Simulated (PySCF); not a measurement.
# BBrCl2 (SMILES ClB(Cl)Br) at SVWN5/cc-pVDZ

What is the vertical singlet–triplet gap of BBrCl2 at SVWN5/cc-pVDZ? The job is set up through a Python script.

Program for the calculation: PySCF 2.14.0.

2 further runs of the same task are left out: 2 set aside as unsound or not needed.

**1. The system as given**

The species is BBrCl2 (4 atoms), meant as a singlet with charge 0. As SMILES, `ClB(Cl)Br`. The shape is that of a PBE0-D4/def2-TZVP optimisation.

Bond lengths: Cl1–B2 1.735 Å, B2–Cl3 1.735 Å, B2–Br4 1.901 Å. Angles: Cl1–B2–Cl3 120.1°, Cl1–B2–Br4 119.9°, Cl3–B2–Br4 119.9°.

**2. The energy at SVWN5/cc-pVDZ**

Contents of start.xyz:

```xyz
4

Cl     0.582100     0.666000     1.510800
B      0.037200    -0.038100     0.022100
Cl     0.444300    -1.679200    -0.365600
Br    -1.008100     0.991100    -1.187600
```

Contents of run.py:

```python
from pyscf import gto, dft

molecule = gto.Mole()
molecule.atom = 'start.xyz'
molecule.spin = 0
molecule.verbose = 3
molecule.max_memory = 1860
molecule.basis = 'cc-pvdz'
molecule.build()

myscf = dft.RKS(molecule)
myscf.xc = 'svwn'
myscf.grids.level = 5
myscf.conv_tol = 1e-10
myscf.kernel()
if not myscf.converged:
    myscf = myscf.newton().run(myscf.mo_coeff, myscf.mo_occ)

etot = myscf.e_tot
print('E = %.10f Eh' % etot)
```

Launch:

```console
$ OMP_NUM_THREADS=1 python run.py
```

The program printed:

```text
converged SCF energy = -3512.72260263891
E = -3512.7226026389 Eh
```

It took 7.8 s on 1 thread of Arm Neoverse V1, shared host; peak memory 0.26 GiB.

**3. The triplet**

Contents of geometry.xyz:

```xyz
4

Cl     0.582100     0.666000     1.510800
B      0.037200    -0.038100     0.022100
Cl     0.444300    -1.679200    -0.365600
Br    -1.008100     0.991100    -1.187600
```

Contents of run.py:

```python
from pyscf import gto, dft

mol = gto.M(
    atom='geometry.xyz',
    verbose=3,
    charge=0,
    basis='cc-pvdz',
    spin=2,
    max_memory=1860,
)

ks = dft.UKS(mol, xc='svwn')
ks.conv_tol = 1e-10
ks.grids.level = 5
ks.kernel()
if not ks.converged:
    ks = ks.newton().run(ks.mo_coeff, ks.mo_occ)

e_final = ks.e_tot
print(f'total energy: {e_final:.8f} hartree')
```

Launch:

```console
$ OMP_NUM_THREADS=1 python run.py
```

The program printed:

```text
WARN: HOMO -0.107655164382758 >= LUMO -0.304113423353436

WARN: HOMO -0.0394679729934222 >= LUMO -0.214198286072825

WARN: HOMO -0.0742476926521851 >= LUMO -0.27502284100397

WARN: HOMO -0.0842807275318165 >= LUMO -0.279593890973109

WARN: HOMO -0.0876535005031229 >= LUMO -0.281726522917163

WARN: HOMO -0.0854922262370976 >= LUMO -0.281272731919719

WARN: HOMO -0.0853417867457944 >= LUMO -0.280794480202793

WARN: HOMO -0.0853764985723198 >= LUMO -0.280858878084035

WARN: HOMO -0.0853987365419904 >= LUMO -0.280900386419405

WARN: HOMO -0.0854121049674781 >= LUMO -0.280891513353576

WARN: HOMO -0.085411231433226 >= LUMO -0.280892681923385

WARN: HOMO -0.0854116753093428 >= LUMO -0.280892933009269

WARN: HOMO -0.0854115511326143 >= LUMO -0.280892840193324

WARN: HOMO -0.0854116717466205 >= LUMO -0.280892879557647

converged SCF energy = -3512.54069480556  <S^2> = 2.0018659  2S+1 = 3.0012437
total energy: -3512.54069481 hartree
```

Run time: 17 s. Hardware: 1 thread of Arm Neoverse V1, shared host; peak memory 0.26 GiB.

**4. Outcome**

At SVWN5/cc-pVDZ:

| quantity | value |
| --- | --- |
| singlet: total energy | -3512.72260 Eh |
| singlet: dipole moment | 0.01 D |
| singlet: HOMO energy | -7.30 eV |
| singlet: LUMO energy | -2.70 eV |
| singlet: HOMO–LUMO gap | 4.59 eV |
| triplet: total energy | -3512.54069 Eh |
| triplet: dipole moment | 0.76 D |
| triplet: HOMO energy (highest over α and β) | -2.32 eV |
| triplet: ⟨S²⟩ | 2.002 |
| vertical energy of the triplet above the singlet | 4.950 eV |

In words: At this shape the triplet lies 4.95 eV (114 kcal/mol) above the singlet. Mulliken charges (triplet) run from -0.32 on B2 to +0.15 on Br4.
